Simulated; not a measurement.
**C100 slab, KC100 slab: single point and relaxing the atoms**

Aim: for C100 slab, KC100 slab, 8 runs in a chain (single point and relaxing the atoms).

Method: DFT PBE+D3(BJ), scalar-relativistic, plane waves, PAW, and further levels as typed in the inputs.

1 further run of the same task is left out (it didn't finish).

### 1 The structure to begin with

It takes space group P-3m1 (No. 164, trigonal). The conventional cell has a = 2.460 Å, b = 2.460 Å, c = 23.350 Å, α = 90.00°, β = 90.00°, γ = 120.00°. Around C (site symmetry 3m) lie 3 C at 1.42 Å.

As a file:

```
C
1.0
    12.30000    0.00000    0.00000
    -6.15000   10.65211    0.00000
     0.00000    0.00000   23.35000
C
100
Direct
  0.00000 0.00000 0.57173
  0.06667 0.13333 0.57173
  0.00000 0.00000 0.42827
  0.13333 0.06667 0.42827
  0.00000 0.20000 0.57173
  0.06667 0.33333 0.57173
  0.00000 0.20000 0.42827
  0.13333 0.26667 0.42827
  0.00000 0.40000 0.57173
  0.06667 0.53333 0.57173
  0.00000 0.40000 0.42827
  0.13333 0.46667 0.42827
  0.00000 0.60000 0.57173
  0.06667 0.73333 0.57173
  0.00000 0.60000 0.42827
  0.13333 0.66667 0.42827
  0.00000 0.80000 0.57173
  0.06667 0.93333 0.57173
  0.00000 0.80000 0.42827
  0.13333 0.86667 0.42827
  0.20000 0.00000 0.57173
  0.26667 0.13333 0.57173
  0.20000 0.00000 0.42827
  0.33333 0.06667 0.42827
  0.20000 0.20000 0.57173
  0.26667 0.33333 0.57173
  0.20000 0.20000 0.42827
  0.33333 0.26667 0.42827
  0.20000 0.40000 0.57173
  0.26667 0.53333 0.57173
  0.20000 0.40000 0.42827
  0.33333 0.46667 0.42827
  0.20000 0.60000 0.57173
  0.26667 0.73333 0.57173
  0.20000 0.60000 0.42827
  0.33333 0.66667 0.42827
  0.20000 0.80000 0.57173
  0.26667 0.93333 0.57173
  0.20000 0.80000 0.42827
  0.33333 0.86667 0.42827
  0.40000 0.00000 0.57173
  0.46667 0.13333 0.57173
  0.40000 0.00000 0.42827
  0.53333 0.06667 0.42827
  0.40000 0.20000 0.57173
  0.46667 0.33333 0.57173
  0.40000 0.20000 0.42827
  0.53333 0.26667 0.42827
  0.40000 0.40000 0.57173
  0.46667 0.53333 0.57173
  0.40000 0.40000 0.42827
  0.53333 0.46667 0.42827
  0.40000 0.60000 0.57173
  0.46667 0.73333 0.57173
  0.40000 0.60000 0.42827
  0.53333 0.66667 0.42827
  0.40000 0.80000 0.57173
  0.46667 0.93333 0.57173
  0.40000 0.80000 0.42827
  0.53333 0.86667 0.42827
  0.60000 0.00000 0.57173
  0.66667 0.13333 0.57173
  0.60000 0.00000 0.42827
  0.73333 0.06667 0.42827
  0.60000 0.20000 0.57173
  0.66667 0.33333 0.57173
  0.60000 0.20000 0.42827
  0.73333 0.26667 0.42827
  0.60000 0.40000 0.57173
  0.66667 0.53333 0.57173
  0.60000 0.40000 0.42827
  0.73333 0.46667 0.42827
  0.60000 0.60000 0.57173
  0.66667 0.73333 0.57173
  0.60000 0.60000 0.42827
  0.73333 0.66667 0.42827
  0.60000 0.80000 0.57173
  0.66667 0.93333 0.57173
  0.60000 0.80000 0.42827
  0.73333 0.86667 0.42827
  0.80000 0.00000 0.57173
  0.86667 0.13333 0.57173
  0.80000 0.00000 0.42827
  0.93333 0.06667 0.42827
  0.80000 0.20000 0.57173
  0.86667 0.33333 0.57173
  0.80000 0.20000 0.42827
  0.93333 0.26667 0.42827
  0.80000 0.40000 0.57173
  0.86667 0.53333 0.57173
  0.80000 0.40000 0.42827
  0.93333 0.46667 0.42827
  0.80000 0.60000 0.57173
  0.86667 0.73333 0.57173
  0.80000 0.60000 0.42827
  0.93333 0.66667 0.42827
  0.80000 0.80000 0.57173
  0.86667 0.93333 0.57173
  0.80000 0.80000 0.42827
  0.93333 0.86667 0.42827
```

### 2 Single point: C100 slab, no spin

A dipole layer in the vacuum cancels the field that periodic copies would set up if the slab's two faces differ.

input.yaml reads:

```yaml
crystal:
  lattice:
    - [12.3, 0.0, 0.0]
    - [-6.15, 10.6521124665, 0.0]
    - [0.0, 0.0, 23.35]
  atoms:
    - { symbol: C, position: [0.0, 0.0, 0.5717344754] }
    - { symbol: C, position: [0.0666666667, 0.1333333333, 0.5717344754] }
    - { symbol: C, position: [0.0, 0.0, 0.4282655246] }
    - { symbol: C, position: [0.1333333333, 0.0666666667, 0.4282655246] }
    - { symbol: C, position: [0.0, 0.2, 0.5717344754] }
    - { symbol: C, position: [0.0666666667, 0.3333333333, 0.5717344754] }
    - { symbol: C, position: [0.0, 0.2, 0.4282655246] }
    - { symbol: C, position: [0.1333333333, 0.2666666667, 0.4282655246] }
    - { symbol: C, position: [0.0, 0.4, 0.5717344754] }
    - { symbol: C, position: [0.0666666667, 0.5333333333, 0.5717344754] }
    - { symbol: C, position: [0.0, 0.4, 0.4282655246] }
    - { symbol: C, position: [0.1333333333, 0.4666666667, 0.4282655246] }
    - { symbol: C, position: [0.0, 0.6, 0.5717344754] }
    - { symbol: C, position: [0.0666666667, 0.7333333333, 0.5717344754] }
    - { symbol: C, position: [0.0, 0.6, 0.4282655246] }
    - { symbol: C, position: [0.1333333333, 0.6666666667, 0.4282655246] }
    - { symbol: C, position: [0.0, 0.8, 0.5717344754] }
    - { symbol: C, position: [0.0666666667, 0.9333333333, 0.5717344754] }
    - { symbol: C, position: [0.0, 0.8, 0.4282655246] }
    - { symbol: C, position: [0.1333333333, 0.8666666667, 0.4282655246] }
    - { symbol: C, position: [0.2, 0.0, 0.5717344754] }
    - { symbol: C, position: [0.2666666667, 0.1333333333, 0.5717344754] }
    - { symbol: C, position: [0.2, 0.0, 0.4282655246] }
    - { symbol: C, position: [0.3333333333, 0.0666666667, 0.4282655246] }
    - { symbol: C, position: [0.2, 0.2, 0.5717344754] }
    - { symbol: C, position: [0.2666666667, 0.3333333333, 0.5717344754] }
    - { symbol: C, position: [0.2, 0.2, 0.4282655246] }
    - { symbol: C, position: [0.3333333333, 0.2666666667, 0.4282655246] }
    - { symbol: C, position: [0.2, 0.4, 0.5717344754] }
    - { symbol: C, position: [0.2666666667, 0.5333333333, 0.5717344754] }
    - { symbol: C, position: [0.2, 0.4, 0.4282655246] }
    - { symbol: C, position: [0.3333333333, 0.4666666667, 0.4282655246] }
    - { symbol: C, position: [0.2, 0.6, 0.5717344754] }
    - { symbol: C, position: [0.2666666667, 0.7333333333, 0.5717344754] }
    - { symbol: C, position: [0.2, 0.6, 0.4282655246] }
    - { symbol: C, position: [0.3333333333, 0.6666666667, 0.4282655246] }
    - { symbol: C, position: [0.2, 0.8, 0.5717344754] }
    - { symbol: C, position: [0.2666666667, 0.9333333333, 0.5717344754] }
    - { symbol: C, position: [0.2, 0.8, 0.4282655246] }
    - { symbol: C, position: [0.3333333333, 0.8666666667, 0.4282655246] }
    - { symbol: C, position: [0.4, 0.0, 0.5717344754] }
    - { symbol: C, position: [0.4666666667, 0.1333333333, 0.5717344754] }
    - { symbol: C, position: [0.4, 0.0, 0.4282655246] }
    - { symbol: C, position: [0.5333333333, 0.0666666667, 0.4282655246] }
    - { symbol: C, position: [0.4, 0.2, 0.5717344754] }
    - { symbol: C, position: [0.4666666667, 0.3333333333, 0.5717344754] }
    - { symbol: C, position: [0.4, 0.2, 0.4282655246] }
    - { symbol: C, position: [0.5333333333, 0.2666666667, 0.4282655246] }
    - { symbol: C, position: [0.4, 0.4, 0.5717344754] }
    - { symbol: C, position: [0.4666666667, 0.5333333333, 0.5717344754] }
    - { symbol: C, position: [0.4, 0.4, 0.4282655246] }
    - { symbol: C, position: [0.5333333333, 0.4666666667, 0.4282655246] }
    - { symbol: C, position: [0.4, 0.6, 0.5717344754] }
    - { symbol: C, position: [0.4666666667, 0.7333333333, 0.5717344754] }
    - { symbol: C, position: [0.4, 0.6, 0.4282655246] }
    - { symbol: C, position: [0.5333333333, 0.6666666667, 0.4282655246] }
    - { symbol: C, position: [0.4, 0.8, 0.5717344754] }
    - { symbol: C, position: [0.4666666667, 0.9333333333, 0.5717344754] }
    - { symbol: C, position: [0.4, 0.8, 0.4282655246] }
    - { symbol: C, position: [0.5333333333, 0.8666666667, 0.4282655246] }
    - { symbol: C, position: [0.6, 0.0, 0.5717344754] }
    - { symbol: C, position: [0.6666666667, 0.1333333333, 0.5717344754] }
    - { symbol: C, position: [0.6, 0.0, 0.4282655246] }
    - { symbol: C, position: [0.7333333333, 0.0666666667, 0.4282655246] }
    - { symbol: C, position: [0.6, 0.2, 0.5717344754] }
    - { symbol: C, position: [0.6666666667, 0.3333333333, 0.5717344754] }
    - { symbol: C, position: [0.6, 0.2, 0.4282655246] }
    - { symbol: C, position: [0.7333333333, 0.2666666667, 0.4282655246] }
    - { symbol: C, position: [0.6, 0.4, 0.5717344754] }
    - { symbol: C, position: [0.6666666667, 0.5333333333, 0.5717344754] }
    - { symbol: C, position: [0.6, 0.4, 0.4282655246] }
    - { symbol: C, position: [0.7333333333, 0.4666666667, 0.4282655246] }
    - { symbol: C, position: [0.6, 0.6, 0.5717344754] }
    - { symbol: C, position: [0.6666666667, 0.7333333333, 0.5717344754] }
    - { symbol: C, position: [0.6, 0.6, 0.4282655246] }
    - { symbol: C, position: [0.7333333333, 0.6666666667, 0.4282655246] }
    - { symbol: C, position: [0.6, 0.8, 0.5717344754] }
    - { symbol: C, position: [0.6666666667, 0.9333333333, 0.5717344754] }
    - { symbol: C, position: [0.6, 0.8, 0.4282655246] }
    - { symbol: C, position: [0.7333333333, 0.8666666667, 0.4282655246] }
    - { symbol: C, position: [0.8, 0.0, 0.5717344754] }
    - { symbol: C, position: [0.8666666667, 0.1333333333, 0.5717344754] }
    - { symbol: C, position: [0.8, 0.0, 0.4282655246] }
    - { symbol: C, position: [0.9333333333, 0.0666666667, 0.4282655246] }
    - { symbol: C, position: [0.8, 0.2, 0.5717344754] }
    - { symbol: C, position: [0.8666666667, 0.3333333333, 0.5717344754] }
    - { symbol: C, position: [0.8, 0.2, 0.4282655246] }
    - { symbol: C, position: [0.9333333333, 0.2666666667, 0.4282655246] }
    - { symbol: C, position: [0.8, 0.4, 0.5717344754] }
    - { symbol: C, position: [0.8666666667, 0.5333333333, 0.5717344754] }
    - { symbol: C, position: [0.8, 0.4, 0.4282655246] }
    - { symbol: C, position: [0.9333333333, 0.4666666667, 0.4282655246] }
    - { symbol: C, position: [0.8, 0.6, 0.5717344754] }
    - { symbol: C, position: [0.8666666667, 0.7333333333, 0.5717344754] }
    - { symbol: C, position: [0.8, 0.6, 0.4282655246] }
    - { symbol: C, position: [0.9333333333, 0.6666666667, 0.4282655246] }
    - { symbol: C, position: [0.8, 0.8, 0.5717344754] }
    - { symbol: C, position: [0.8666666667, 0.9333333333, 0.5717344754] }
    - { symbol: C, position: [0.8, 0.8, 0.4282655246] }
    - { symbol: C, position: [0.9333333333, 0.8666666667, 0.4282655246] }
scf:
  occupations: { method: gaussian, width: 0.05 }
output:
  forces: true
hamiltonian:
  xc: pbe
  dispersion: d3bj
kpoints:
  mp_grid: { grid: [3, 3, 1] }
efield:
  axis: 3
  dipole_correction: true
```

Launch:

```console
$ dft run input.yaml --threads 8 --pin off --max-ram 14336MiB --backend cpu --events-out ev --progress --plain --runs-dir out
```

The log of the run, shortened:

```text
Warning: RAYON_NUM_THREADS=8 ignored (pool sized by the plan → 8); use --threads N
[...]
Pseudopotentials: kind: paw
Pseudopotential: C, paw, valence charge 4, recommended cutoff 420 eV (normal), C.paw
Functional definition: PBE
[...]
Crystal: 100 atoms, lattice volume = 3059.340 Å³
Basis set: ecut = 420 eV, 59809 PW (Γ), exchange–correlation on 180×180×320 points (8 copies of the dense FFT grid, shifted against one another)
Bands: 300, of which v1, the nominal top of the filled ones, is band 200 counted from 1 (199 counted from 0)
Symmetry: 150 space group operations
k-points: 3 of 9 (time reversal used)
[...]
E sigma→0 (E₀):  -25105.433636 eV
Entropy (-TS):   -0.012538 eV (-0.125 meV/atom)
Fermi energy:    -1.012388 eV
Dipole field:    D = 0.000000 V/Å  (p = 0.000001 e·Å, saw-weighted, corrected)
Work function:   Φ+ = 4.2610 eV   Φ− = 4.2610 eV
Levels:          The Fermi level and band energies are counted from a zero that moves with the ramp; work functions are not
[...]
--- Forces (eV/Å), atoms counted from 1 ---
  atom   1  C      0.00000000     0.00000000    -0.00332410
  atom   2  C      0.00000000    -0.00000000     0.01744209
  atom   3  C     -0.00000000    -0.00000000     0.00332455
  atom   4  C     -0.00000000     0.00000000    -0.01744161
  atom   5  C      0.00000000     0.00000000    -0.00332410
  atom   6  C      0.00000000    -0.00000000     0.01744209
  atom   7  C     -0.00000000    -0.00000000     0.00332455
  atom   8  C     -0.00000000     0.00000000    -0.01744161
[...]
```

It took 75 s on 8 threads of Intel Xeon at 2.50GHz (Skylake/Cascade Lake), shared host; peak memory 9.8 GiB.

### 3 Relaxing the atoms: KC100 slab

Edit input.yaml of step 2 so:

```diff
@@ -106,2 +106,3 @@
     - { symbol: C, position: [0.9333333333, 0.8666666667, 0.4282655246] }
+    - { symbol: K, position: [0.3333333333, 0.2666666667, 0.6852248394] }
 scf:
@@ -118 +119,8 @@
   dipole_correction: true
+relax:
+  f_tol: 0.005
+  max_steps: 80
+  constraints:
+    - { sites: [2, 3, 6, 7, 10, 11, 14, 15, 18, 19, 22, 23, 26, 27, 30, 31, 34, 35, 38, 39, 42, 43, 46, 47, 50, 51, 54, 55, 58, 59, 62, 63, 66, 67, 70, 71, 74, 75, 78, 79, 82, 83, 86, 87, 90, 91, 94, 95, 98, 99] }
+    - { site: 100, fix: xy }
+  escape_saddle: false
```

Launch:

```console
$ dft run input.yaml --threads 8 --pin off --max-ram 14336MiB --backend cpu --events-out ev --progress --plain --runs-dir out
```

The log of the run, shortened:

```text
[...]
relax step   6: F+E_penalty+E_count = -26643.50558822 eV  Δ(F+E_penalty+E_count) = -3.056e-8 eV  max|allowed force component| = 1.486e-3 eV/Å  Δτ_max = 0.0000 Å  (4 SCF iters, accepted)
SCF converged after 4 iterations
Free energy (F): -26643.505588 eV
[...]
E sigma→0 (E₀):  -26643.501283 eV
Entropy (-TS):   -0.008611 eV (-0.085 meV/atom)
Fermi energy:    0.429036 eV
[...]
    - { symbol: C, position: [0.9333333333333331, 0.6666666666669966, 0.4282655246] }
    - { symbol: C, position: [0.8000144249029084, 0.7999855750974217, 0.5743155341037043] }
    - { symbol: C, position: [0.8665375148817699, 0.933257362327323, 0.5742265398509666] }
    - { symbol: C, position: [0.8, 0.8000000000003299, 0.4282655246] }
    - { symbol: C, position: [0.9333333333333332, 0.8666666666669967, 0.4282655246] }
    - { symbol: K, position: [0.3333333333333333, 0.2666666666669966, 0.6829117339800777] }
```

Wall time 10 min (8 threads of Intel Xeon at 2.50GHz (Skylake/Cascade Lake), shared host); peak memory 10 GiB.

Over 6 steps the energy fell by 0.022 eV, and no atom moved more than 0.06 Å.

Atoms 3, 4, 7, 8, 11, 12, 15, 16, 19, 20, 23, 24, 27, 28, 31, 32, 35, 36, 39, 40, 43, 44, 47, 48, 51, 52, 55, 56, 59, 60, 63, 64, 67, 68, 71, 72, 75, 76, 79, 80, 83, 84, 87, 88, 91, 92, 95, 96, 99, 100 (counted from 1; the input counts from 0) are held at their places.

### 4 Single point: PBE

It takes the final geometry of step 3.

input.yaml reads:

```yaml
crystal:
  lattice:
    - [12.3, 0.0, 0.0]
    - [-6.15, 10.6521124665, 0.0]
    - [0.0, 0.0, 23.35]
  atoms:
    - { symbol: C, position: [-0.0002077448, -0.0001977681, 0.5737105527] }
    - { symbol: C, position: [0.0662501295, 0.1331250648, 0.5731967251] }
    - { symbol: C, position: [0.0, 0.0, 0.4282655246] }
    - { symbol: C, position: [0.1333333333, 0.0666666667, 0.4282655246] }
    - { symbol: C, position: [-0.0002077448, 0.1999900232, 0.5737105527] }
    - { symbol: C, position: [0.0664752175, 0.3333508832, 0.5737609995] }
    - { symbol: C, position: [0.0, 0.2, 0.4282655246] }
    - { symbol: C, position: [0.1333333333, 0.2666666667, 0.4282655246] }
    - { symbol: C, position: [-7.59133e-05, 0.4000617048, 0.5742629723] }
    - { symbol: C, position: [0.0666375677, 0.5333624323, 0.574403055] }
    - { symbol: C, position: [0.0, 0.4, 0.4282655246] }
    - { symbol: C, position: [0.1333333333, 0.4666666667, 0.4282655246] }
    - { symbol: C, position: [0.0, 0.6, 0.5744987098] }
    - { symbol: C, position: [0.0666375677, 0.7332751353, 0.574403055] }
    - { symbol: C, position: [0.0, 0.6, 0.4282655246] }
    - { symbol: C, position: [0.1333333333, 0.6666666667, 0.4282655246] }
    - { symbol: C, position: [-7.59133e-05, 0.7998623818, 0.5742629723] }
    - { symbol: C, position: [0.0664752175, 0.9331243343, 0.5737609995] }
    - { symbol: C, position: [0.0, 0.8, 0.4282655246] }
    - { symbol: C, position: [0.1333333333, 0.8666666667, 0.4282655246] }
    - { symbol: C, position: [0.1997839471, -0.0004321059, 0.5731944344] }
    - { symbol: C, position: [0.2664888014, 0.1329776027, 0.5720317311] }
    - { symbol: C, position: [0.2, 0.0, 0.4282655246] }
    - { symbol: C, position: [0.3333333333, 0.0666666667, 0.4282655246] }
    - { symbol: C, position: [0.1996382677, 0.1998191339, 0.5719839152] }
    - { symbol: C, position: [0.2664888014, 0.3335111986, 0.5720317311] }
    - { symbol: C, position: [0.2, 0.2, 0.4282655246] }
    - { symbol: C, position: [0.3333333333, 0.2666666667, 0.4282655246] }
    - { symbol: C, position: [0.1997839471, 0.4002160529, 0.5731944344] }
    - { symbol: C, position: [0.2666491168, 0.5335247825, 0.5737609995] }
    - { symbol: C, position: [0.2, 0.4, 0.4282655246] }
    - { symbol: C, position: [0.3333333333, 0.4666666667, 0.4282655246] }
    - { symbol: C, position: [0.1999382952, 0.6000759133, 0.5742629723] }
    - { symbol: C, position: [0.2666867311, 0.7333433655, 0.5743739493] }
    - { symbol: C, position: [0.2, 0.6, 0.4282655246] }
    - { symbol: C, position: [0.3333333333, 0.6666666667, 0.4282655246] }
    - { symbol: C, position: [0.1999382952, 0.7998623818, 0.5742629723] }
    - { symbol: C, position: [0.2666491168, 0.9331243343, 0.5737609995] }
    - { symbol: C, position: [0.2, 0.8, 0.4282655246] }
    - { symbol: C, position: [0.3333333333, 0.8666666667, 0.4282655246] }
    - { symbol: C, position: [0.4000099768, -0.0001977681, 0.5737105527] }
    - { symbol: C, position: [0.4668749352, 0.1331250648, 0.5731967251] }
    - { symbol: C, position: [0.4, 0.0, 0.4282655246] }
    - { symbol: C, position: [0.5333333333, 0.0666666667, 0.4282655246] }
    - { symbol: C, position: [0.4001808661, 0.1998191339, 0.5719839152] }
    - { symbol: C, position: [0.4670223973, 0.3335111986, 0.5720317311] }
    - { symbol: C, position: [0.4, 0.2, 0.4282655246] }
    - { symbol: C, position: [0.5333333333, 0.2666666667, 0.4282655246] }
    - { symbol: C, position: [0.4001808661, 0.4003617323, 0.5719839152] }
    - { symbol: C, position: [0.4668749352, 0.5337498705, 0.5731967251] }
    - { symbol: C, position: [0.4, 0.4, 0.4282655246] }
    - { symbol: C, position: [0.5333333333, 0.4666666667, 0.4282655246] }
    - { symbol: C, position: [0.4000099768, 0.6002077448, 0.5737105527] }
    - { symbol: C, position: [0.4667198474, 0.7334624851, 0.5742265399] }
    - { symbol: C, position: [0.4, 0.6, 0.4282655246] }
    - { symbol: C, position: [0.5333333333, 0.6666666667, 0.4282655246] }
    - { symbol: C, position: [0.3999711502, 0.7999855751, 0.5743155341] }
    - { symbol: C, position: [0.4667198474, 0.9332573623, 0.5742265399] }
    - { symbol: C, position: [0.4, 0.8, 0.4282655246] }
    - { symbol: C, position: [0.5333333333, 0.8666666667, 0.4282655246] }
    - { symbol: C, position: [0.6000277351, -2.77351e-05, 0.5742862878] }
    - { symbol: C, position: [0.6667426377, 0.1332801526, 0.5742265399] }
    - { symbol: C, position: [0.6, 0.0, 0.4282655246] }
    - { symbol: C, position: [0.7333333333, 0.0666666667, 0.4282655246] }
    - { symbol: C, position: [0.6001977681, 0.1999900232, 0.5737105527] }
    - { symbol: C, position: [0.6668756657, 0.3333508832, 0.5737609995] }
    - { symbol: C, position: [0.6, 0.2, 0.4282655246] }
    - { symbol: C, position: [0.7333333333, 0.2666666667, 0.4282655246] }
    - { symbol: C, position: [0.6004321059, 0.4002160529, 0.5731944344] }
    - { symbol: C, position: [0.6668756657, 0.5335247825, 0.5737609995] }
    - { symbol: C, position: [0.6, 0.4, 0.4282655246] }
    - { symbol: C, position: [0.7333333333, 0.4666666667, 0.4282655246] }
    - { symbol: C, position: [0.6001977681, 0.6002077448, 0.5737105527] }
    - { symbol: C, position: [0.6667426377, 0.7334624851, 0.5742265399] }
    - { symbol: C, position: [0.6, 0.6, 0.4282655246] }
    - { symbol: C, position: [0.7333333333, 0.6666666667, 0.4282655246] }
    - { symbol: C, position: [0.6000277351, 0.8000554702, 0.5742862878] }
    - { symbol: C, position: [0.6666666667, 0.9333333333, 0.5744124205] }
    - { symbol: C, position: [0.6, 0.8, 0.4282655246] }
    - { symbol: C, position: [0.7333333333, 0.8666666667, 0.4282655246] }
    - { symbol: C, position: [0.7999445298, -2.77351e-05, 0.5742862878] }
    - { symbol: C, position: [0.8665375149, 0.1332801526, 0.5742265399] }
    - { symbol: C, position: [0.8, 0.0, 0.4282655246] }
    - { symbol: C, position: [0.9333333333, 0.0666666667, 0.4282655246] }
    - { symbol: C, position: [0.8000144249, 0.2000288498, 0.5743155341] }
    - { symbol: C, position: [0.8666566345, 0.3333132689, 0.5743739493] }
    - { symbol: C, position: [0.8, 0.2, 0.4282655246] }
    - { symbol: C, position: [0.9333333333, 0.2666666667, 0.4282655246] }
    - { symbol: C, position: [0.8001376182, 0.4000617048, 0.5742629723] }
    - { symbol: C, position: [0.8667248647, 0.5333624323, 0.574403055] }
    - { symbol: C, position: [0.8, 0.4, 0.4282655246] }
    - { symbol: C, position: [0.9333333333, 0.4666666667, 0.4282655246] }
    - { symbol: C, position: [0.8001376182, 0.6000759133, 0.5742629723] }
    - { symbol: C, position: [0.8666566345, 0.7333433655, 0.5743739493] }
    - { symbol: C, position: [0.8, 0.6, 0.4282655246] }
    - { symbol: C, position: [0.9333333333, 0.6666666667, 0.4282655246] }
    - { symbol: C, position: [0.8000144249, 0.7999855751, 0.5743155341] }
    - { symbol: C, position: [0.8665375149, 0.9332573623, 0.5742265399] }
    - { symbol: C, position: [0.8, 0.8, 0.4282655246] }
    - { symbol: C, position: [0.9333333333, 0.8666666667, 0.4282655246] }
    - { symbol: K, position: [0.3333333333, 0.2666666667, 0.682911734] }
scf:
  occupations: { method: gaussian, width: 0.05 }
output:
  forces: true
hamiltonian:
  xc: pbe
kpoints:
  mp_grid: { grid: [3, 3, 1] }
efield:
  axis: 3
  dipole_correction: true
```

Launch:

```console
$ dft run input.yaml --threads 8 --pin off --max-ram 14336MiB --backend cpu --events-out ev --progress --plain --runs-dir out
```

The log of the run, shortened:

```text
Warning: RAYON_NUM_THREADS=8 ignored (pool sized by the plan → 8); use --threads N
[...]
[... 2 set-up lines as earlier in the session ...]
Pseudopotential: K, paw, valence charge 9, recommended cutoff 420 eV (normal), K.paw
[... 1 set-up line as earlier in the session ...]
[...]
Crystal: 101 atoms, lattice volume = 3059.340 Å³
[...]
--- Forces (eV/Å), atoms counted from 1 ---
  atom   1  C     -0.00182106    -0.01153424     0.04593573
  atom   2  C     -0.00202083    -0.00116673     0.06308578
  atom   3  C     -0.00267658    -0.00170077    -0.04870775
  atom   4  C     -0.00144695    -0.00336415    -0.04779141
  atom   5  C     -0.01089947     0.00419004     0.04593573
  atom   6  C     -0.01100475    -0.00416562     0.04621039
  atom   7  C     -0.00281120    -0.00146760    -0.04870775
  atom   8  C     -0.00363692     0.00042898    -0.04779141
[...]
```

Run time: 2.2 min. Hardware: 8 threads of Intel Xeon at 2.50GHz (Skylake/Cascade Lake), shared host; peak memory 10 GiB.

(Part 1 of 3 ends here.)
